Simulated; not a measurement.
# Ge3Cl: one candidate structure, part 2 of 2

Where does Ge3Cl go from the start given, TiAl3 (D0_22) type (I4/mmm, No. 139)?

DFT PBE, scalar-relativistic, plane waves, PAW. Earlier steps stand in the parts before.

### Step 4. Relaxation repeated

Input file input.yaml:

```yaml
crystal:
  lattice:
    - [-1.9125007706, 1.9125007706, 6.0490292032]
    - [1.9125007706, -1.9125007706, 6.0490292032]
    - [1.9125007706, 1.9125007706, -6.0490292032]
  atoms:
    - { symbol: Ge, position: [0.5, 0.5, 0.0] }
    - { symbol: Ge, position: [0.25, 0.75, 0.5] }
    - { symbol: Ge, position: [0.75, 0.25, 0.5] }
    - { symbol: Cl, position: [0.0, 0.0, 0.0] }
basis:
  ecutwfc: 420
kpoints:
  mp_grid: { grid: [18, 18, 18] }
hamiltonian:
  xc: pbe
scf:
  occupations: { method: gaussian, width: 0.1 }
output:
  forces: true
  stress: true
  eigenvalues: true
relax:
  adjacent_minimum: "off"
  f_tol: 0.01
  max_steps: 80
  cell: { stress_tol: 0.05 }
```

The run is started by

```
$ dft run input.yaml --threads 1 --pin off --max-ram 2560MiB --backend cpu --events-out ev --progress --plain --runs-dir out
```

What it wrote:

```text
Warning: RAYON_NUM_THREADS=1 ignored (pool sized by the plan → 1); use --threads N
basis.fft_grid_basis auto: the FFT boxes are laid along the combinations [[1, 0, 1], [0, 1, 1], [0, 0, 1]] of the cell's own vectors, 3.825, 3.825 and 6.626 Å long. The dense box has 27×27×45 points. Along the cell's own vectors, as sized, it would have 45×45×45, 2.78 times as many. Of the 16 symmetry operations that the crystal satisfies within crystal.symmetry.tolerance (time reversal apart; of a slab, those that keep its plane) the dense box along the cell's own vectors carries 16, and the one as laid loses 12 of those. basis.fft_grid_basis: typed keeps the cell's own vectors: state it where this run's energies or levels are differenced outside the engine with another run's, or held beside a run that keeps those vectors.
Engine: dft, aarch64-unknown-linux-gnu
Pseudopotentials: kind: paw
Pseudopotential: Ge, paw, valence charge 14, recommended cutoff 420 eV (normal), Ge.paw
Pseudopotential: Cl, paw, valence charge 7, recommended cutoff 420 eV (normal), Cl.paw
Functional definition: PBE
  parameter kappa = 0.804
  parameter beta = 0.06672455060314922
  exchange = pbe_x(kappa = kappa, mu = beta*pi^2/3)
  correlation = pbe_c(beta = beta)
Crystal: 4 atoms, lattice volume = 88.501 Å³
Basis set: ecut = 420 eV, 1713 PW (Γ), FFT grids on a1+a3, a2+a3, a3, exchange–correlation on 54×54×90 points (8 copies of the dense FFT grid, shifted against one another)
Bands: 30, of which v1, the nominal top of the filled ones, is band 25 counted from 1 (24 counted from 0)
Symmetry: 16 space group operations
Space group: I4/mmm (ITA 139), of the structure as read, at distance tolerance 4.5e-5 Å
k-points: 480 of 5832
Non-local potential: Ge, projectors of the file, l = 0: 2, l = 1: 2, l = 2: 3, l = 3: 1
Non-local potential: Cl, projectors of the file, l = 0: 2, l = 1: 2, l = 2: 2
PAW form: soft (Blöchl's): semilocal exchange-correlation on the pseudo side does not see the compensation charge
PAW one-centre angular grid: Ge, 590 points (default); XC on 64 Gauss nodes
PAW one-centre angular grid: Cl, 110 points (default); XC on 64 Gauss nodes
Initial density: superposition of atomic densities (neutral atoms: chi_scale 0, normalization atom), corrected by the library's trained network
Initial wavefunctions: pseudopotential atomic-orbital guess
Functional: x = pbe(κ = 0.804, μ = 0.2195149727645171), c = pbe(β = 0.06672455060314922)
SCF iter   1: F=—  HF=-13963.393175 eV  |F-HF|=—  |Δ(HF+E_count)|=         —  Δρ=2.08e-3  dr2=8.57e-3  ethr=1.77e-3  ⟨swp⟩=5.8  Hψ=56992  notcnv=0
preconditioner: auto → Kerker (q_TF=auto, 2.472 Å⁻¹)  [metal: Δε(μ)=0.005 eV  Ē_g=20.172 eV  σ=0.100 eV  W_gap=0.03  n_scr=24 (ndim 8)  ℏωp=27.6 eV  f_vac=0.000  D(μ)=1.64/eV (n_scr^D=10)]
SCF iter   2: F=—  HF=-13963.391181 eV  |F-HF|=—  |Δ(HF+E_count)|=   1.99e-3  Δρ=1.29e-3  dr2=3.76e-3  ethr=1.75e-5  ⟨swp⟩=2.2  Hψ=21756  notcnv=0  defer=3
SCF iter   3: F=—  HF=-13963.391121 eV  |F-HF|=—  |Δ(HF+E_count)|=   6.03e-5  Δρ=7.62e-4  dr2=6.14e-4  ethr=7.67e-6  ⟨swp⟩=2.0  Hψ=20218  notcnv=0  defer=3
SCF iter   4: F=—  HF=-13963.390654 eV  |F-HF|=—  |Δ(HF+E_count)|=   4.67e-4  Δρ=2.97e-4  dr2=9.54e-5  ethr=1.25e-6  ⟨swp⟩=2.0  Hψ=22858  notcnv=0  defer=4
SCF iter   5: F=—  HF=-13963.390644 eV  |F-HF|=—  |Δ(HF+E_count)|=   9.78e-6  Δρ=1.46e-4  dr2=1.37e-5  ethr=1.95e-7  ⟨swp⟩=2.0  Hψ=23320  notcnv=0  defer=4
SCF iter   6: F=—  HF=-13963.390632 eV  |F-HF|=—  |Δ(HF+E_count)|=   1.14e-5  Δρ=4.63e-5  dr2=1.69e-6  ethr=2.79e-8  ⟨swp⟩=2.0  Hψ=25435  notcnv=0  defer=4
SCF iter   7: F=—  HF=-13963.390632 eV  |F-HF|=—  |Δ(HF+E_count)|=   6.99e-7  Δρ=3.23e-5  dr2=6.71e-7  ethr=3.46e-9  ⟨swp⟩=2.0  Hψ=25478  notcnv=0  defer=4
SCF iter   8: F=-13963.390631 eV  HF=-13963.390631 eV  |F-HF|=2.96e-8  |Δ(HF+E_count)|=   4.29e-7  Δρ=5.93e-6  dr2=3.04e-8  ethr=2.04e-10  ⟨swp⟩=4.9  Hψ=62849  notcnv=0
SCF 1 converged in 8 iterations: F = -13963.390631 eV  dr2 = 3.04e-8
relax step   1: F+E_penalty+E_count = -13963.39063127 eV  Δ(F+E_penalty+E_count) = +0.000e0 eV  max|allowed force component| = 7.806e-18 eV/Å  Δτ_max = 0.0000 Å  P = +0.099 GPa  Ω = 88.501 Å³  (8 SCF iters, dr2 threshold 1.00e-7 eV, accepted)
Crystal: 4 atoms, lattice volume = 88.622 Å³
Initial density: handed on by an earlier stage of this run
Initial wavefunctions: those handed on with the density
iter 1 solved again at ethr=1.87e-7 eV; its pass at ethr=3.10e-3 eV (dr2=9.17e-5 eV) is discarded
SCF iter   1: F=—  HF=-13963.390751 eV  |F-HF|=—  |Δ(HF+E_count)|=         —  Δρ=1.35e-4  dr2=8.75e-5  ethr=1.87e-7  ⟨swp⟩=2.0  Hψ=69128  notcnv=0
preconditioner: auto → Kerker (q_TF=auto, 2.472 Å⁻¹)  [metal: Δε(μ)=0.005 eV  Ē_g=20.164 eV  σ=0.100 eV  W_gap=0.03  n_scr=24 (ndim 8)  ℏωp=27.6 eV  f_vac=0.000  D(μ)=1.71/eV (n_scr^D=10)]
SCF iter   2: F=—  HF=-13963.390751 eV  |F-HF|=—  |Δ(HF+E_count)|=   7.43e-8  Δρ=8.52e-5  dr2=3.76e-5  ethr=1.79e-7  ⟨swp⟩=1.0  Hψ=14400  notcnv=0
SCF iter   3: F=—  HF=-13963.390740 eV  |F-HF|=—  |Δ(HF+E_count)|=   1.09e-5  Δρ=2.94e-5  dr2=1.91e-6  ethr=7.67e-8  ⟨swp⟩=2.0  Hψ=15056  notcnv=0
SCF iter   4: F=—  HF=-13963.390740 eV  |F-HF|=—  |Δ(HF+E_count)|=   4.95e-7  Δρ=1.66e-5  dr2=3.36e-7  ethr=3.89e-9  ⟨swp⟩=2.0  Hψ=23738  notcnv=0
SCF iter   5: F=-13963.390740 eV  HF=-13963.390740 eV  |F-HF|=4.80e-10  |Δ(HF+E_count)|=   1.20e-7  Δρ=6.57e-6  dr2=5.27e-8  ethr=1.35e-10  ⟨swp⟩=4.1  Hψ=48354  notcnv=0
SCF 2 converged in 5 iterations: F = -13963.390740 eV  dr2 = 5.27e-8
relax step   2: F+E_penalty+E_count = -13963.39073955 eV  Δ(F+E_penalty+E_count) = -1.083e-4 eV  max|allowed force component| = 1.084e-17 eV/Å  Δτ_max = 0.0000 Å  P = -0.004 GPa  Ω = 88.622 Å³  energy of the carried Pulay correction = -1.378e-5 eV  (5 SCF iters, dr2 threshold 6.62e-8 eV, accepted)
Initial wavefunctions: pseudopotential atomic-orbital guess (no wavefunctions were taken with the density)
iter 1 solved again at ethr=9.81e-8 eV; its pass at ethr=3.10e-3 eV (dr2=4.81e-5 eV) is discarded
SCF iter   1: F=—  HF=-13963.390511 eV  |F-HF|=—  |Δ(HF+E_count)|=         —  Δρ=1.64e-4  dr2=5.40e-7  ethr=9.81e-8  ⟨swp⟩=3.0  Hψ=89283  notcnv=0
preconditioner: auto → Kerker (q_TF=auto, 2.472 Å⁻¹)  [metal: Δε(μ)=0.007 eV  Ē_g=20.165 eV  σ=0.100 eV  W_gap=0.04  n_scr=24 (ndim 8)  ℏωp=27.6 eV  f_vac=0.000  D(μ)=1.71/eV (n_scr^D=10)]
SCF iter   2: F=—  HF=-13963.390693 eV  |F-HF|=—  |Δ(HF+E_count)|=   1.83e-4  Δρ=8.30e-5  dr2=1.54e-7  ethr=1.10e-9  ⟨swp⟩=2.2  Hψ=21367  notcnv=0
SCF iter   3: F=—  HF=-13963.390753 eV  |F-HF|=—  |Δ(HF+E_count)|=   5.97e-5  Δρ=2.00e-6  dr2=8.19e-9  ethr=3.14e-10  ⟨swp⟩=1.9  Hψ=16736  notcnv=0
SCF iter   4: F=—  HF=-13963.390753 eV  |F-HF|=—  |Δ(HF+E_count)|=   4.02e-9  Δρ=1.42e-6  dr2=3.69e-9  ethr=1.67e-11  ⟨swp⟩=2.0  Hψ=21989  notcnv=0
SCF iter   5: F=—  HF=-13963.390753 eV  |F-HF|=—  |Δ(HF+E_count)|=   2.78e-9  Δρ=4.26e-7  dr2=3.69e-10  ethr=7.53e-12  ⟨swp⟩=3.0  Hψ=25016  notcnv=0
SCF iter   6: F=-13963.390753 eV  HF=-13963.390753 eV  |F-HF|=1.09e-11  |Δ(HF+E_count)|=  5.46e-11  Δρ=1.14e-7  dr2=1.38e-11  ethr=1.00e-12  ⟨swp⟩=2.0  Hψ=49010  notcnv=0
SCF 3 converged in 6 iterations: F = -13963.390753 eV  dr2 = 1.38e-11
relax step   3: F+E_penalty+E_count = -13963.39075308 eV  Δ(F+E_penalty+E_count) = -1.353e-5 eV  max|allowed force component| = 6.072e-18 eV/Å  Δτ_max = 0.0000 Å  P = -0.004 GPa  Ω = 88.622 Å³  stress off target by 4.05e-2 GPa  SCF on the basis re-selected at this cell (its energy is not comparable with the rows above)  (6 SCF iters)
basis re-selected at this cell: Δ(F+E_penalty+E_count) = -1.353e-5 eV, ΔP = -0.000 GPa vs the last step (what re-selecting the basis moved, of the pressure what is left beyond the Pulay correction that the steps carried, after the strain that the cell walked since its last selection, with what the two solves' SCF thresholds leave and, on support functions, any second-order correction that the steps lacked; it is no measure of the basis error at this ecutwfc). This SCF's stress stands 4.05e-2 GPa from its target on what of the cell is left free (relax.cell.stress_tol is 5.00e-2 GPa) and its largest allowed force component is 6.07e-18 eV/Å (relax.f_tol is 1.00e-2 eV/Å): within both
SCF converged after 6 iterations
Free energy (F): -13963.390753 eV
Harris-Foulkes:  -13963.390753 eV  (|F-HF|=1.09e-11)
Internal energy: -13963.382226 eV  (E = F + TS)
E sigma→0 (E₀):  -13963.386490 eV
Entropy (-TS):   -0.008527 eV (-2.132 meV/atom)
Fermi energy:    8.219999 eV
--- Per-component energies (eV) ---
  E_band       = -466.194920
  E_kinetic    = 487.968770
  E_local      = -7392.441454  (includes V_loc(G=0)·N_el)
  E_nonlocal   = 1271.749108
  E_hartree    = 3194.952699
  E_xc         = -331.512935
  E_vxc        = -312.215788  (∫ρ·V_xc dr)
  E_paw        = -6705.452122  (= ΣΔE_a)
  E_vpaw       = -911.162099  (= ΣTr[D̂ρ^β])
  E_aug_tail   = 0.001065  (compensation charges beyond the density's cutoff)
  E_ewald      = -4488.647357
  E_smearing   = -0.008527  (= −TS)
  E_closure    = 0.000000  (closes the sum)
  Σ components = -13963.390753   (vs F -13963.390753, Δ=0.00e0)
--- Forces (eV/Å), atoms counted from 1 ---
  atom   1  Ge    -0.00000000     0.00000000    -0.00000000
  atom   2  Ge    -0.00000000     0.00000000     0.00000000
  atom   3  Ge     0.00000000     0.00000000     0.00000000
  atom   4  Cl     0.00000000     0.00000000     0.00000000
  max |Σ_I F_I| component: 8.67e-18 eV/Å
--- Stress (GPa, compression-positive) ---
        0.013830       0.000000       0.000000
        0.000000       0.013830       0.000000
        0.000000      -0.000000      -0.040525
  P = ⅓ Tr σ = -0.0043 GPa (-0.043 kbar)
--- Band table (eV; the first three rows and the last of 480) ---
  k-point 0: bands = ["-17.4781", "-17.4728", "-17.3700", "-17.3700", "-17.3456", "-16.5160", "-16.4915", "-16.4340", "-16.4340", "-16.4285", "-16.3736", "-16.3679", "-16.3679", "-16.2774", "-16.2018", "-8.8622", "-2.8790", "0.8933", "2.1690", "2.8783", "2.8783", "5.2127", "6.7547", "6.9321", "6.9321", "10.6150", "10.9691", "11.9182", "11.9182", "14.0142"]
  k-point 1: bands = ["-17.4777", "-17.4731", "-17.3701", "-17.3701", "-17.3453", "-16.5119", "-16.4892", "-16.4343", "-16.4318", "-16.4259", "-16.3752", "-16.3703", "-16.3677", "-16.2792", "-16.2069", "-8.8426", "-2.8273", "0.6752", "2.2156", "2.8126", "3.2013", "4.7068", "6.4474", "7.0831", "7.5665", "10.5156", "11.0681", "11.4069", "12.1287", "14.1040"]
  k-point 2: bands = ["-17.4767", "-17.4739", "-17.3703", "-17.3703", "-17.3444", "-16.5039", "-16.4788", "-16.4353", "-16.4256", "-16.4183", "-16.3803", "-16.3770", "-16.3672", "-16.2847", "-16.2210", "-8.7861", "-2.6744", "0.2731", "2.3520", "2.6311", "3.8896", "3.8944", "5.9544", "7.1801", "8.7679", "10.3084", "10.3318", "11.2475", "12.5279", "13.7170"]
  k-point 479: bands = ["-17.4781", "-17.4728", "-17.3701", "-17.3701", "-17.3456", "-16.5160", "-16.4914", "-16.4339", "-16.4339", "-16.4285", "-16.3736", "-16.3679", "-16.3679", "-16.2774", "-16.2018", "-8.8462", "-3.0272", "0.4943", "2.8428", "2.8428", "3.5760", "5.1631", "6.4572", "7.0763", "7.0763", "9.1075", "11.9662", "12.1533", "12.1533", "12.4264"]
--- Relaxed structure (2 steps of the walk, 2 accepted, 1 SCFs on fresh bases) ---
  F+E_penalty+E_count = -13963.39075308 eV   max|allowed force component| = 6.072e-18 eV/Å   (the final SCF, on the basis selected at the relaxed cell)
  cell:  # Å, volume = 88.6224 Å³
    - [-1.914588625405908, 1.914588625405908, 6.044116032800354]
    - [1.914588625405908, -1.914588625405908, 6.044116032800354]
    - [1.914588625405908, 1.914588625405908, -6.044116032800354]
  atoms:
    - { symbol: Ge, position: [0.5000000000000001, 0.5000000000000001, 2.178067825020339e-34] }
    - { symbol: Ge, position: [0.25, 0.7500000000000002, 0.5000000000000001] }
    - { symbol: Ge, position: [0.7500000000000002, 0.25, 0.5000000000000001] }
    - { symbol: Cl, position: [-1.1582837652556843e-46, 2.5175544684645234e-34, 2.517554468465682e-34] }
```

Wall time 3.6 min (1 thread of Arm Neoverse V2, shared host); peak memory 1.1 GiB.

Relaxation path:

| step | E - E(step 1) (eV/cell) | largest force component (eV/Å) | pressure (GPa) | volume (Å³) |
| --- | --- | --- | --- | --- |
| 1 | 0.0000 | 0.0000 | 0.10 | 88.50 |
| 2 | -0.0001 | 0.0000 | 0.00 | 88.62 |
| 3 | -0.0001 | 0.0000 | 0.00 | 88.62 |

Step 1 is the start. Step 3 repeats the geometry before it on a plane-wave basis chosen anew for that cell, so its energy need not be comparable with the rows above.

Lengths and angles in the start's conventional setting:

|  | before | after | change |
| --- | --- | --- | --- |
| a (Å) | 3.825 | 3.829 | +0.1 % |
| b (Å) | 3.825 | 3.829 | +0.1 % |
| c (Å) | 12.098 | 12.088 | -0.1 % |
| volume (Å³/atom) | 22.13 | 22.16 | +0.1 % |
| shortest distance (Å) | 2.705 | 2.708 | +0.1 % |
| space group (0.01 Å) | I4/mmm | I4/mmm | same |

The run keeps the 16 symmetry operations of the start, so it could not have lowered the symmetry.

### Step 5. Results

What follows sums up all 2 parts. Changes of volume or cell count from the first structure of part 1.

Formation energies count from the elements, computed with the same settings in runs not shown here.

| quantity | value |
| --- | --- |
| cell (conventional) | a = 3.829 Å, b = 3.829 Å, c = 12.088 Å, α = 90.00°, β = 90.00°, γ = 90.00° |
| space group | I4/mmm (No. 139) |
| volume | 22.16 Å³/atom |
| gap on the mesh | none (metal) |
| formation energy from the elements | +0.250 eV/atom |

What this shows: The space group stayed I4/mmm, and from the first guess the volume went from 19.86 to 22.16 Å³/atom. The formation energy of +0.25 eV/atom is positive, so the elements lie lower than this structure; another structure of the compound can lie lower. The final runs have no spin polarisation, so no magnetic state was tried and one may lie lower.
